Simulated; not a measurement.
# Yttrium, bcc under r²SCAN: structure, energy and stiffness

The plan for yttrium in the bcc structure: relax it, solve it on a dense k-mesh, then scale the cell to 7 volumes from 88 to 112 % of the relaxed one and try a fit of the equation of state. The start is ferromagnetic. The k-meshes are 11×11×11 for the relaxation; 18×18×18 for the dense run; 18×18×18 for the volumes.

This is Y in the bcc structure; at room conditions it is hcp.

Method: DFT r2SCAN, plane waves (500 eV) with PAW, scalar-relativistic; PBE-made PAW files.

**1. The structure to begin with**

The structure is cubic, space group Im-3m (No. 229). Conventional cell: a = 4.042 Å, b = 4.042 Å, c = 4.042 Å, α = 90.00°, β = 90.00°, γ = 90.00°. Around Y (site symmetry m-3m) lie 8 Y at 3.50 Å.

Structure file:

```cif
data_structure
_symmetry_space_group_name_H-M 'Im-3m'
_symmetry_Int_Tables_number 229
_cell_length_a 4.0417
_cell_length_b 4.0417
_cell_length_c 4.0417
_cell_angle_alpha 90.000
_cell_angle_beta 90.000
_cell_angle_gamma 90.000
_cell_volume 66.02
loop_
_atom_site_label
_atom_site_type_symbol
_atom_site_symmetry_multiplicity
_atom_site_Wyckoff_symbol
_atom_site_fract_x
_atom_site_fract_y
_atom_site_fract_z
_atom_site_occupancy
Y1 Y 2 a 0.00000 0.00000 0.00000 1
```

The atoms start with moments of +1 μB.

**2. Relaxing cell and atoms**

input.yaml reads:

```yaml
crystal:
  lattice:
    - [-2.0208580385, 2.0208580385, 2.0208580385]
    - [2.0208580385, -2.0208580385, 2.0208580385]
    - [2.0208580385, 2.0208580385, -2.0208580385]
  atoms:
    - { symbol: "Y", position: [0.0, 0.0, 0.0], spin: 1.0 }
hamiltonian:
  xc: r2scan
  pseudopotentials:
    kind: paw
    paw:
      "Y": "pseudopotentials/Y.paw"
basis:
  ecutwfc: 500
  fft_grid_basis: typed
kpoints:
  mp_grid: { grid: [11, 11, 11], shift: [0, 0, 0] }
magnetization:
  spin_polarized: true
scf:
  occupations: { method: fermi_dirac, width: 0.05 }
relax:
  max_steps: 60
  f_tol: 0.01
  cell: {}
```

Log:

```text
Warning: RAYON_NUM_THREADS=2 ignored (pool sized by the plan → 2); use --threads N
Engine: dft, x86_64-unknown-linux-gnu
Pseudopotentials: kind: paw
Pseudopotential: Y, paw, valence charge 11, recommended cutoff 500 eV (meta_gga), <dir>
Functional definition: r2SCAN
  parameter k0 = 0.174
  parameter k1 = 0.065
  parameter a1 = 4.9479
  exchange = r2scan_x(k0 = k0, k1 = k1, a1 = a1)
  correlation = r2scan_c
Crystal: 1 atoms, lattice volume = 33.012 Å³
Basis set: ecut = 500 eV, 887 PW (Γ), exchange–correlation on 108×108×108 points (64 copies of the dense FFT grid, shifted against one another)
Bands: 10, of which v1, the nominal top of the filled ones, is band 6 counted from 1 (5 counted from 0)
Symmetry: 48 space group operations
Space group: Im-3m (ITA 229), of the structure as read, at distance tolerance 3.2e-5 Å
Magnetic group: BNS 229.140 (UNI 1642), of the structure as read, at distance tolerance 3.2e-5 Å
k-points: 56 of 1331
Non-local potential: Y, projectors of the file, l = 0: 3, l = 1: 2, l = 2: 2, l = 3: 1
PAW form: soft (Blöchl's): semilocal exchange-correlation on the pseudo side does not see the compensation charge
PAW frozen core: Y, regenerated for the run's functional (the file was generated under x = pbe(κ = 0.804, μ = 0.2195149727645171), c = pbe(β = 0.06672455060314922))
PAW one-centre angular grid: Y, 590 points (default); XC on 160 Gauss nodes
Initial density: superposition of atomic densities (chi_scale 0.1, normalization cell)
Starting moments: Σ|m| = 1 μB on 1 of 1 site
Initial wavefunctions: pseudopotential atomic-orbital guess
Functional: x = r2scan, c = r2scan; τ floored in thin density (d = 2e-4 eV/Å³)
iter 1 solved again at ethr=1.19e-3 eV; its pass at ethr=3.10e-3 eV (dr2=1.31e-1 eV) is discarded
SCF iter   1: F=—  HF=-3859.445761 eV  |F-HF|=—  |Δ(HF+E_count)|=         —  Δρ=1.55e-2 (↑1.55e-2 ↓7.32e-3)  dr2=1.34e-1  dr2_τ=4.24e-3  dr2_m=2.36e-2  M=0.750 μB ∫|m|=0.750 μB  β_m=1.00  ethr=1.19e-3  ⟨swp⟩=2.0  Hψ=8893  notcnv=0
Mixer restart at iter 1: flushing history
preconditioner: auto → Kerker (q_TF=auto, 2.272 Å⁻¹)  [metal: Δε(μ)=0.009 eV  Ē_g=4.943 eV  σ=0.050 eV  W_gap=0.04  n_scr=12 (ndim 8)  ℏωp=11.2 eV  f_vac=0.000  D(μ)=1.76/eV (n_scr^D=12)]
spin=Collinear: Kerker preconditioning applied to the charge; magnetization (m = ρ↑ − ρ↓) channel mixes plain (no charge-response kernel on spin).
SCF iter   2: F=—  HF=-3859.659848 eV  |F-HF|=—  |Δ(HF+E_count)|=         —  Δρ=9.69e-3 (↑9.69e-3 ↓6.67e-3)  dr2=1.14e-1  dr2_τ=3.26e-4  dr2_m=3.17e-3  M=0.604 μB ∫|m|=0.604 μB  β_m=1.00  ethr=1.19e-3  ⟨swp⟩=2.5  Hψ=1900  notcnv=0
Mixer restart at iter 2: flushing history
SCF iter   3: F=—  HF=-3859.642645 eV  |F-HF|=—  |Δ(HF+E_count)|=   1.72e-2  Δρ=6.64e-3 (↑6.64e-3 ↓6.00e-3)  dr2=7.72e-2  dr2_τ=1.29e-4  dr2_m=2.13e-4  M=0.564 μB ∫|m|=0.564 μB  β_m=0.30  ethr=1.04e-3  ⟨swp⟩=2.0  Hψ=1480  notcnv=0  κ⁻¹=1.0e0(r=1)
SCF iter   4: F=—  HF=-3859.578033 eV  |F-HF|=—  |Δ(HF+E_count)|=   6.46e-2  Δρ=5.88e-3 (↑3.51e-3 ↓5.88e-3)  dr2=5.80e-3  dr2_τ=1.98e-4  dr2_m=5.93e-3  M=0.395 μB ∫|m|=0.395 μB  β_m=1.00  ethr=7.02e-4  ⟨swp⟩=2.1  Hψ=2014  notcnv=0  κ⁻¹=9.0e-3(r=2)
SCF iter   5: F=—  HF=-3859.614178 eV  |F-HF|=—  |Δ(HF+E_count)|=   3.61e-2  Δρ=2.18e-3 (↑9.05e-4 ↓2.18e-3)  dr2=1.85e-3  dr2_τ=2.49e-5  dr2_m=4.44e-4  M=0.393 μB ∫|m|=0.393 μB  β_m=1.00  ethr=5.27e-5  ⟨swp⟩=2.1  Hψ=2256  notcnv=0  κ⁻¹=6.2e-3(r=3)
SCF iter   6: F=—  HF=-3859.618514 eV  |F-HF|=—  |Δ(HF+E_count)|=   4.34e-3  Δρ=7.28e-4 (↑6.77e-4 ↓7.28e-4)  dr2=2.68e-4  dr2_τ=5.46e-6  dr2_m=7.20e-5  M=0.402 μB ∫|m|=0.402 μB  β_m=1.00  ethr=1.68e-5  ⟨swp⟩=2.0  Hψ=2221  notcnv=0  κ⁻¹=3.1e-3(r=4)
SCF iter   7: F=—  HF=-3859.618287 eV  |F-HF|=—  |Δ(HF+E_count)|=   2.27e-4  Δρ=4.59e-4 (↑4.59e-4 ↓3.34e-4)  dr2=6.87e-5  dr2_τ=3.57e-6  dr2_m=2.95e-5  M=0.428 μB ∫|m|=0.428 μB  β_m=1.00  ethr=2.43e-6  ⟨swp⟩=2.2  Hψ=1666  notcnv=0  κ⁻¹=4.3e-4(r=5)
SCF iter   8: F=—  HF=-3859.617995 eV  |F-HF|=—  |Δ(HF+E_count)|=   2.93e-4  Δρ=1.06e-4 (↑1.06e-4 ↓1.00e-4)  dr2=4.30e-6  dr2_τ=2.33e-7  dr2_m=1.12e-6  M=0.455 μB ∫|m|=0.455 μB  β_m=1.00  ethr=6.25e-7  ⟨swp⟩=2.0  Hψ=1798  notcnv=0  κ⁻¹=1.7e-5(r=6)
SCF iter   9: F=—  HF=-3859.617957 eV  |F-HF|=—  |Δ(HF+E_count)|=   3.81e-5  Δρ=5.24e-5 (↑5.24e-5 ↓5.08e-5)  dr2=1.22e-6  dr2_τ=4.29e-8  dr2_m=4.42e-8  M=0.458 μB ∫|m|=0.458 μB  β_m=1.00  ethr=3.91e-8  ⟨swp⟩=2.2  Hψ=1710  notcnv=0  κ⁻¹=6.9e-6(r=7)
SCF iter  10: F=—  HF=-3859.617942 eV  |F-HF|=—  |Δ(HF+E_count)|=   1.52e-5  Δρ=2.95e-5 (↑2.95e-5 ↓2.90e-5)  dr2=1.43e-7  dr2_τ=1.67e-8  dr2_m=1.87e-7  M=0.458 μB ∫|m|=0.458 μB  β_m=1.00  ethr=1.11e-8  ⟨swp⟩=2.0  Hψ=1783  notcnv=0  κ⁻¹=5.2e-7(r=8)
SCF iter  11: F=—  HF=-3859.617944 eV  |F-HF|=—  |Δ(HF+E_count)|=   2.19e-6  Δρ=1.88e-5 (↑1.84e-5 ↓1.88e-5)  dr2=3.89e-8  dr2_τ=7.43e-9  dr2_m=9.64e-8  M=0.456 μB ∫|m|=0.456 μB  β_m=1.00  ethr=1.30e-9  ⟨swp⟩=2.0  Hψ=1791  notcnv=0  κ⁻¹=2.3e-7(r=8)
SCF iter  12: F=—  HF=-3859.617944 eV  |F-HF|=—  |Δ(HF+E_count)|=   7.66e-7  Δρ=1.14e-5 (↑1.14e-5 ↓9.03e-6)  dr2=1.39e-8  dr2_τ=1.99e-9  dr2_m=2.78e-8  M=0.454 μB ∫|m|=0.454 μB  β_m=1.00  ethr=3.53e-10  ⟨swp⟩=2.1  Hψ=1817  notcnv=0  κ⁻¹=7.9e-7(r=8)
SCF iter  13: F=—  HF=-3859.617944 eV  |F-HF|=—  |Δ(HF+E_count)|=   1.16e-7  Δρ=2.82e-6 (↑2.82e-6 ↓2.82e-6)  dr2=5.12e-9  dr2_τ=5.89e-11  dr2_m=1.31e-10  M=0.453 μB ∫|m|=0.453 μB  β_m=1.00  ethr=1.26e-10  ⟨swp⟩=3.0  Hψ=1960  notcnv=0  κ⁻¹=5.6e-7(r=8)
SCF iter  14: F=—  HF=-3859.617944 eV  |F-HF|=—  |Δ(HF+E_count)|=   6.58e-8  Δρ=2.50e-6 (↑2.33e-6 ↓2.50e-6)  dr2=2.15e-9  dr2_τ=1.09e-10  dr2_m=8.52e-10  M=0.453 μB ∫|m|=0.453 μB  β_m=1.00  ethr=4.65e-11  ⟨swp⟩=1.7  Hψ=3356  notcnv=0  κ⁻¹=1.4e-6(r=8)
SCF iter  15: F=-3859.617944 eV  HF=-3859.617944 eV  |F-HF|=3.62e-10  |Δ(HF+E_count)|=   1.07e-8  Δρ=4.76e-7 (↑4.76e-7 ↓3.86e-7)  dr2=8.58e-11  dr2_τ=5.17e-12  dr2_m=1.43e-11  M=0.453 μB ∫|m|=0.453 μB  ethr=1.96e-11  ⟨swp⟩=3.3  Hψ=2859  notcnv=0
SCF 1 converged in 15 iterations: F = -3859.617944 eV  dr2 = 8.58e-11
relax step   1: F+E_penalty+E_count = -3859.61794431 eV  Δ(F+E_penalty+E_count) = +0.000e0 eV  max|allowed force component| = 0.000e0 eV/Å  Δτ_max = 0.0000 Å  P = +0.891 GPa  Ω = 33.012 Å³  (15 SCF iters, dr2 threshold 1.00e-7 eV, accepted)
[... 18 lines left out ...]
relax step   2: F+E_penalty+E_count = -3859.61987163 eV  Δ(F+E_penalty+E_count) = -1.927e-3 eV  max|allowed force component| = 0.000e0 eV/Å  Δτ_max = 0.0000 Å  P = +0.073 GPa  Ω = 33.693 Å³  energy of the carried Pulay correction = -9.481e-5 eV  (11 SCF iters, dr2 threshold 1.00e-7 eV, accepted)
[... 12 lines left out ...]
relax step   3: F+E_penalty+E_count = -3859.61987752 eV  Δ(F+E_penalty+E_count) = -5.890e-6 eV  max|allowed force component| = 0.000e0 eV/Å  Δτ_max = 0.0000 Å  P = +0.002 GPa  Ω = 33.755 Å³  energy of the carried Pulay correction = -1.033e-4 eV  (8 SCF iters, dr2 threshold 1.32e-8 eV, accepted)
[... 10 lines left out ...]
relax step   4: F+E_penalty+E_count = -3859.61998421 eV  Δ(F+E_penalty+E_count) = -1.067e-4 eV  max|allowed force component| = 0.000e0 eV/Å  Δτ_max = 0.0000 Å  P = +0.004 GPa  Ω = 33.755 Å³  stress off target by 3.69e-3 GPa  SCF on the basis re-selected at this cell (its energy is not comparable with the rows above)  (6 SCF iters)
basis re-selected at this cell: Δ(F+E_penalty+E_count) = -1.067e-4 eV, ΔP = +0.002 GPa vs the last step (what re-selecting the basis moved, of the pressure what is left beyond the Pulay correction that the steps carried, after the strain that the cell walked since its last selection, with what the two solves' SCF thresholds leave and, on support functions, any second-order correction that the steps lacked; it is no measure of the basis error at this ecutwfc). This SCF's stress stands 3.69e-3 GPa from its target on what of the cell is left free (relax.cell.stress_tol is 5.00e-2 GPa) and its largest allowed force component is 0.00e0 eV/Å (relax.f_tol is 1.00e-2 eV/Å): within both
SCF converged after 6 iterations
Stability not checked: this state was not tested for a lower state beside it, because the mixer in use, unlike msr1, does not test its closes by its own steps (another_mixer; see scf.mixing.algorithm and scf.lower_state_search)
Magnetization: 0.4757 μB (5.7378 up, 5.2622 down)
Absolute magnetization: 0.4757 μB (∫|ρ↑−ρ↓|, with the PAW one-centre terms)
Spin contamination: 0.0005 ħ² per cell (⟨S²⟩ above its minimum at these occupations)
Per-site moments (μB) at R_I (Å): [(0.2503501645251279, 1.4546029617263612)]
Free energy (F): -3859.619984 eV
Harris-Foulkes:  -3859.619984 eV  (|F-HF|=4.55e-12)
Internal energy: -3859.605095 eV  (E = F + TS)
E sigma→0 (E₀):  -3859.612540 eV
Entropy (-TS):   -0.014889 eV (-14.889 meV/atom)
Fermi energy:    9.215949 eV
--- Per-component energies (eV) ---
  E_band       = -134.274280
  E_kinetic    = 303.448725
  E_local      = -621.283149  (includes V_loc(G=0)·N_el)
  E_nonlocal   = 49.714589
  E_hartree    = 196.091840
  E_xc         = -167.188962
  E_vxc        = -220.847372  (∫ρ·V_xc dr)
  E_paw        = -2841.611226  (= ΣΔE_a)
  E_vpaw       = -49.552777  (= ΣTr[D̂ρ^β])
  E_aug_tail   = 0.000003  (compensation charges beyond the density's cutoff)
  E_vtau       = 12.062016  (kinetic-family band-sum trace: ∫τ·v_τ [+ j·A + Jᵃ·Aᵃ] dr)
  E_ewald      = -778.622962
  E_core_change = -0.153953  (= ΣΔE_core)
  E_smearing   = -0.014889  (= −TS)
  E_closure    = 0.000000  (closes the sum)
  Σ components = -3859.619984   (vs F -3859.619984, Δ=0.00e0)
--- Forces (eV/Å), atoms counted from 1 ---
  atom   1  Y     -0.00000000    -0.00000000     0.00000000
  max |Σ_I F_I| component: 6.16e-32 eV/Å
--- Stress (GPa, compression-positive) ---
        0.003690       0.000000       0.000000
        0.000000       0.003690       0.000000
       -0.000000       0.000000       0.003690
  P = ⅓ Tr σ = 0.0037 GPa (0.037 kbar)
--- Relaxed structure (3 steps of the walk, 3 accepted, 1 SCFs on fresh bases) ---
  F+E_penalty+E_count = -3859.61998421 eV   max|allowed force component| = 0.000e0 eV/Å   (the final SCF, on the basis selected at the relaxed cell)
  cell:  # Å, volume = 33.7551 Å³
    - [-2.0359161491314945, 2.0359161491314945, 2.0359161491314945]
    - [2.0359161491314945, -2.0359161491314945, 2.0359161491314945]
    - [2.0359161491314945, 2.0359161491314945, -2.0359161491314945]
  atoms:
    - { symbol: Y, position: [0.0, 0.0, 0.0] }
```

It took 12 s on 2 threads of an x86-64 CPU, shared host; peak memory 0.46 GiB.

Relaxation path:

```
step  energy change (meV/atom)  largest force (eV/Å)  pressure (GPa)  volume (Å³/atom)
   1                      0.00                0.0000            0.89            33.012
   2                     -1.93                0.0000            0.07            33.693
   3                     -1.93                0.0000            0.00            33.755
   4                     -2.04                0.0000            0.00            33.755
```

Steps that repeat a cell are solved on a basis chosen anew, so their changes of energy are no gain of the relaxation.

The cell of the run, before and after:

|  | before | after | change |
| --- | --- | --- | --- |
| a (Å) | 3.500 | 3.526 | +0.7 % |
| b (Å) | 3.500 | 3.526 | +0.7 % |
| c (Å) | 3.500 | 3.526 | +0.7 % |
| volume (Å³/atom) | 33.012 | 33.755 | +2.3 % |
| shortest distance (Å) | 3.500 | 3.526 | +0.7 % |
| space group (spins left aside) | Im-3m | Im-3m | same |

**3. Single point on a dense mesh**

input.yaml reads:

```yaml
crystal:
  lattice:
    - [-2.0359161491, 2.0359161491, 2.0359161491]
    - [2.0359161491, -2.0359161491, 2.0359161491]
    - [2.0359161491, 2.0359161491, -2.0359161491]
  atoms:
    - { symbol: "Y", position: [0.0, 0.0, 0.0], spin: 0.25 }
hamiltonian:
  xc: r2scan
  pseudopotentials:
    kind: paw
    paw:
      "Y": "pseudopotentials/Y.paw"
basis:
  ecutwfc: 500
  fft_grid_basis: typed
kpoints:
  mp_grid: { grid: [18, 18, 18], shift: [0, 0, 0] }
magnetization:
  spin_polarized: true
scf:
  occupations: { method: fermi_dirac, width: 0.05 }
```

Log, shortened:

```text
Warning: RAYON_NUM_THREADS=2 ignored (pool sized by the plan → 2); use --threads N
[...]
[... 3 set-up lines as earlier in the session ...]
[...]
Crystal: 1 atoms, lattice volume = 33.755 Å³
Basis set: ecut = 500 eV, 887 PW (Γ), exchange–correlation on 108×108×108 points (64 copies of the dense FFT grid, shifted against one another)
Bands: 10, of which v1, the nominal top of the filled ones, is band 6 counted from 1 (5 counted from 0)
[... 2 set-up lines as earlier in the session ...]
Magnetic group: BNS 229.140 (UNI 1642), of the structure as read, at distance tolerance 3.2e-5 Å
k-points: 195 of 5832
[...]
Starting moments: Σ|m| = 0.25 μB on 1 of 1 site
[...]
spin=Collinear: Kerker preconditioning applied to the charge; magnetization (m = ρ↑ − ρ↓) channel mixes plain (no charge-response kernel on spin).
[...]
SCF iter  14: F=-3859.618933 eV  HF=-3859.618933 eV  |F-HF|=1.30e-9  |Δ(HF+E_count)|=   2.15e-8  Δρ=7.66e-7 (↑7.66e-7 ↓7.12e-7)  dr2=1.70e-10  dr2_τ=1.89e-11  dr2_m=4.29e-11  M=0.487 μB ∫|m|=0.487 μB  ethr=9.23e-12  ⟨swp⟩=1.0  Hψ=11704  notcnv=0
[...]
this state was not tested for a lower state beside it, because the mixer in use, unlike msr1, does not test its closes by its own steps (another_mixer; see scf.mixing.algorithm and scf.lower_state_search)
SCF converged after 14 iterations
Magnetization: 0.4872 μB (5.7436 up, 5.2564 down)
Absolute magnetization: 0.4872 μB (∫|ρ↑−ρ↓|, with the PAW one-centre terms)
Spin contamination: 0.0005 ħ² per cell (⟨S²⟩ above its minimum at these occupations)
Per-site moments (μB) at R_I (Å): [(0.2556204202075499, 1.4546029617038592)]
Free energy (F): -3859.618933 eV
[...]
E sigma→0 (E₀):  -3859.610946 eV
Entropy (-TS):   -0.015973 eV (-15.973 meV/atom)
Fermi energy:    9.211460 eV
[...]
```

Wall time 11 s (2 threads of an x86-64 CPU, shared host); peak memory 0.51 GiB.

**4. Volume × 0.88**

input.yaml reads:

```yaml
crystal:
  lattice:
    - [-1.9509858129, 1.9509858129, 1.9509858129]
    - [1.9509858129, -1.9509858129, 1.9509858129]
    - [1.9509858129, 1.9509858129, -1.9509858129]
  atoms:
    - { symbol: "Y", position: [0.0, 0.0, 0.0], spin: 0.256 }
hamiltonian:
  xc: r2scan
  pseudopotentials:
    kind: paw
    paw:
      "Y": "pseudopotentials/Y.paw"
basis:
  ecutwfc: 500
  fft_grid_basis: typed
kpoints:
  mp_grid: { grid: [18, 18, 18], shift: [0, 0, 0] }
magnetization:
  spin_polarized: true
scf:
  occupations: { method: fermi_dirac, width: 0.05 }
output:
  stress: true
```

Log, shortened:

```text
Warning: RAYON_NUM_THREADS=2 ignored (pool sized by the plan → 2); use --threads N
[...]
[... 3 set-up lines as earlier in the session ...]
[...]
Crystal: 1 atoms, lattice volume = 29.705 Å³
Basis set: ecut = 500 eV, 767 PW (Γ), exchange–correlation on 100×100×100 points (64 copies of the dense FFT grid, shifted against one another)
Bands: 10, of which v1, the nominal top of the filled ones, is band 6 counted from 1 (5 counted from 0)
[... 1 set-up line as earlier in the session ...]
Space group: Im-3m (ITA 229), of the structure as read, at distance tolerance 3.1e-5 Å
Magnetic group: BNS 229.140 (UNI 1642), of the structure as read, at distance tolerance 3.1e-5 Å
k-points: 195 of 5832
[...]
Starting moments: Σ|m| = 0.256 μB on 1 of 1 site
[...]
WARN: the starting moments were not kept: the SCF closed with an absolute magnetisation of 4.6e-5 μB, where they sum to 0.256 μB in size (1 site). That is at most 0.1 of that sum. Measured as dr2_m measures the in/out step, that magnetisation stands 1.8e-10 eV from none, at or under the [...]
this state was not tested for a lower state beside it, because the mixer in use, unlike msr1, does not test its closes by its own steps (another_mixer; see scf.mixing.algorithm and scf.lower_state_search)
SCF converged after 17 iterations
Magnetization: 0.0000 μB (5.5000 up, 5.5000 down)
Absolute magnetization: 0.0000 μB (∫|ρ↑−ρ↓|, with the PAW one-centre terms)
Spin contamination: 0.0000 ħ² per cell (⟨S²⟩ above its minimum at these occupations)
Per-site moments (μB) at R_I (Å): [(2.568793582831055e-5, 1.393922703025408)]
Free energy (F): -3859.551574 eV
[...]
E sigma→0 (E₀):  -3859.543002 eV
Entropy (-TS):   -0.017144 eV (-17.144 meV/atom)
Fermi energy:    10.747788 eV
[...]
--- Stress (GPa, compression-positive) ---
        5.782542      -0.000000       0.000000
       -0.000000       5.782542       0.000000
        0.000000       0.000000       5.782542
  P = ⅓ Tr σ = 5.7825 GPa (57.825 kbar)
```

Run time: 13 s. Hardware: 2 threads of an x86-64 CPU, shared host; peak memory 0.52 GiB.

**5. Volume × 0.92**

input.yaml, as its differences from that of step 4:

```diff
@@ -2,5 +2,5 @@
   lattice:
-    - [-1.9509858129, 1.9509858129, 1.9509858129]
-    - [1.9509858129, -1.9509858129, 1.9509858129]
-    - [1.9509858129, 1.9509858129, -1.9509858129]
+    - [-1.9801092978, 1.9801092978, 1.9801092978]
+    - [1.9801092978, -1.9801092978, 1.9801092978]
+    - [1.9801092978, 1.9801092978, -1.9801092978]
   atoms:
```

Log, shortened:

```text
Warning: RAYON_NUM_THREADS=2 ignored (pool sized by the plan → 2); use --threads N
[...]
[... 3 set-up lines as earlier in the session ...]
[...]
Crystal: 1 atoms, lattice volume = 31.055 Å³
Basis set: ecut = 500 eV, 791 PW (Γ), exchange–correlation on 108×108×108 points (64 copies of the dense FFT grid, shifted against one another)
Bands: 10, of which v1, the nominal top of the filled ones, is band 6 counted from 1 (5 counted from 0)
[... 2 set-up lines as earlier in the session ...]
Magnetic group: BNS 229.140 (UNI 1642), of the structure as read, at distance tolerance 3.1e-5 Å
k-points: 195 of 5832
[...]
Starting moments: Σ|m| = 0.256 μB on 1 of 1 site
[...]
WARN: the starting moments were not kept: the SCF closed with an absolute magnetisation of 1.0e-5 μB, where they sum to 0.256 μB in size (1 site). That is at most 0.1 of that sum. Measured as dr2_m measures the in/out step, that magnetisation stands 9.8e-12 eV from none, at or under the [...]
SCF converged after 39 iterations
Magnetization: 0.0000 μB (5.5000 up, 5.5000 down)
Absolute magnetization: 0.0000 μB (∫|ρ↑−ρ↓|, with the PAW one-centre terms)
Spin contamination: 0.0000 ħ² per cell (⟨S²⟩ above its minimum at these occupations)
Per-site moments (μB) at R_I (Å): [(5.501762569425645e-6, 1.4147305871857672)]
Free energy (F): -3859.590343 eV
[...]
E sigma→0 (E₀):  -3859.581450 eV
Entropy (-TS):   -0.017786 eV (-17.786 meV/atom)
Fermi energy:    10.199939 eV
[...]
--- Stress (GPa, compression-positive) ---
        3.478543      -0.000000       0.000000
        0.000000       3.478543       0.000000
       -0.000000      -0.000000       3.478543
  P = ⅓ Tr σ = 3.4785 GPa (34.785 kbar)
--- Band table (eV; the first three rows and the last of 390) ---
  k-point 0 ↑: bands = ["-34.0795", "-13.0727", "-13.0727", "-13.0727", "5.0417", "12.2170", "12.2170", "12.2170", "14.1656", "14.1656"]
[...]
```

Run time: 70 s. Hardware: 2 threads of an x86-64 CPU, shared host; peak memory 0.71 GiB.

[end of part 1 of 2]

Hardware for the timed runs behind this: 2 threads of Arm Neoverse V2. The machines were shared, and the program was a development build.
